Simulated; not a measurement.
**C2H6S2 (1,2-ethanedithiol): MP2/cc-pVDZ**

What is the electronic atomisation energy of C2H6S2 (1,2-ethanedithiol) at MP2/cc-pVDZ? 

The results are computed with an electronic-structure code.

50 further runs of the same task are left out: 50 set aside as unsound or not needed. Runs told in other sessions of the task aren't counted.

### Step 1. The molecule

C2H6S2 has 10 atoms, charge 0, and is taken as a singlet. As SMILES, `SCCS`. The shape is that of a PBE0-D4/def2-TZVP optimisation. This is a higher conformer, about 10 kJ/mol above the lowest found by a separate search.

Bond lengths: S1–C2 1.819 Å, C2–C3 1.514 Å, C3–S4 1.810 Å, S1–H5 1.342 Å, C2–H6 1.092 Å, C2–H7 1.093 Å, C3–H8 1.092 Å, C3–H9 1.092 Å, S4–H10 1.343 Å. Some angles: S1–C2–C3 110.7°, C2–C3–S4 114.4°, S1–C2–H6 108.8°, S1–C2–H7 109.6°, C3–C2–H6 109.2°, C3–C2–H7 110.3°, C2–S1–H5 95.6°, C2–C3–H8 110.2°, C2–C3–H9 110.1°, S4–C3–H8 104.5°.

### Step 2. The energy at MP2/cc-pVDZ

job.yaml reads:

```yaml
crystal:
  periodic: [false, false, false]
  atoms:
    - {symbol: S, position_ang: [-1.358380, 0.439560, -1.287320]}
    - {symbol: C, position_ang: [-0.269010, 0.629000, 0.156960]}
    - {symbol: C, position_ang: [0.304070, -0.708350, 0.574850]}
    - {symbol: S, position_ang: [1.193920, -1.583080, -0.735920]}
    - {symbol: H, position_ang: [-2.158550, 1.474230, -0.985360]}
    - {symbol: H, position_ang: [-0.849690, 1.044060, 0.983190]}
    - {symbol: H, position_ang: [0.536230, 1.328480, -0.079790]}
    - {symbol: H, position_ang: [-0.500020, -1.390110, 0.860310]}
    - {symbol: H, position_ang: [0.958460, -0.582070, 1.440130]}
    - {symbol: H, position_ang: [2.142980, -0.651680, -0.927040]}
basis:
  gaussian: {orbitals: cc-pVDZ}
correlation: {method: mp2, frozen_orbitals: {C: 1, H: 0, S: 5}}
accuracy: high
```

Run with:

```console
$ dft run job.yaml --threads 1 --pin off --max-ram 3480MiB --events-out events.jsonl --progress --plain --runs-dir runs
```

The log of the run:

```text
Warning: RAYON_NUM_THREADS=1 ignored (pool sized by the plan → 1); use --threads N
Functional definition: HF
  name "HF"
  exchange = exact_x
  correlation = 0
2294 factors; integrals over basis functions are off by at most 4.0e-9 eV
mean field evaluation 1: about -23788.8007 eV, gradient 2.1e1 eV
mean field evaluation 2: about -23788.9191 eV, gradient 2.1e1 eV
mean field evaluation 4: about -23790.5774 eV, gradient 2.6e0 eV
mean field evaluation 8: about -23790.6014 eV, gradient 1.0e-4 eV
mean field -23790.60135334 eV, -874.2884738863 hartree, gradient 3.3e-8 eV, S^2 0.000000; 0 other end points of the search recorded, 0 dependent functions left out
12 core orbitals not correlated: weight in the atoms' cores, before any rotation towards them, 1.000 or more for the frozen orbitals, at most 0.000 for the correlated occupied ones
reference -23790.60135334 eV, -874.2884738863 hartree; 13, 13 occupied and 69, 69 virtual orbitals, 2294 factors
second order -15.22314090 eV of doubles, -0.00000000 eV of singles
Total energy: -23805.82449424 eV, -874.8479139958 hartree
```

Wall time 4.8 s (1 thread of Arm Neoverse V1, shared host); peak memory 0.29 GiB.

### Step 3. The C atom at the same level

in.yaml reads:

```yaml
crystal:
  periodic: [false, false, false]
  atoms:
    - {symbol: C, position_ang: [0.000000, 0.000000, 0.000000]}
basis:
  gaussian: {orbitals: cc-pVDZ}
magnetization: {spin_polarized: true, initial_magnetization: 2}
correlation: {method: mp2, frozen_orbitals: {C: 1}}
accuracy: high
```

Run the same way, it converges to -37.73831 Eh (log not shown).

### Step 4. The H atom: the energy at UHF/cc-pVDZ

in.yaml reads:

```yaml
crystal:
  periodic: [false, false, false]
  atoms:
    - {symbol: H, position_ang: [0.000000, 0.000000, 0.000000]}
basis:
  gaussian:
    orbitals: cc-pVDZ
magnetization:
  spin_polarized: true
  initial_magnetization: 1
hamiltonian:
  xc: hf
accuracy: high
```

Run the same way, it converges to -0.49928 Eh (log not shown).

### Step 5. The S atom

input.yaml reads:

```yaml
crystal:
  periodic: [false, false, false]
  atoms:
    - {symbol: S, position_ang: [0.000000, 0.000000, 0.000000]}
basis:
  gaussian: {orbitals: cc-pVDZ}
correlation: {method: mp2, frozen_orbitals: {S: 5}}
magnetization: {spin_polarized: true, initial_magnetization: 2}
accuracy: high
```

Run the same way, it converges to -397.58060 Eh (log not shown).

### Step 6. Outcome

Level: MP2/cc-pVDZ, 12 core orbitals frozen.

| quantity | value |
| --- | --- |
| molecule: total energy | -874.84791 Eh |
| molecule: correlation energy (12 core orbitals frozen) | -559.4 mEh |
| C atom: total energy | -37.73831 Eh |
| C atom: correlation energy (1 core orbital frozen) | -51.8 mEh |
| C atom: ⟨S²⟩ of the reference determinant | 2.006 |
| H atom: total energy | -0.49928 Eh |
| H atom: ⟨S²⟩ | 0.750 |
| S atom: total energy | -397.58060 Eh |
| S atom: correlation energy (5 core orbitals frozen) | -83.8 mEh |
| S atom: ⟨S²⟩ of the reference determinant | 2.007 |
| electronic atomisation energy | 33.046 eV |

**Reading.** Taking the molecule apart into free atoms costs 33.05 eV (762 kcal/mol), before zero-point energy and without spin-orbit coupling.
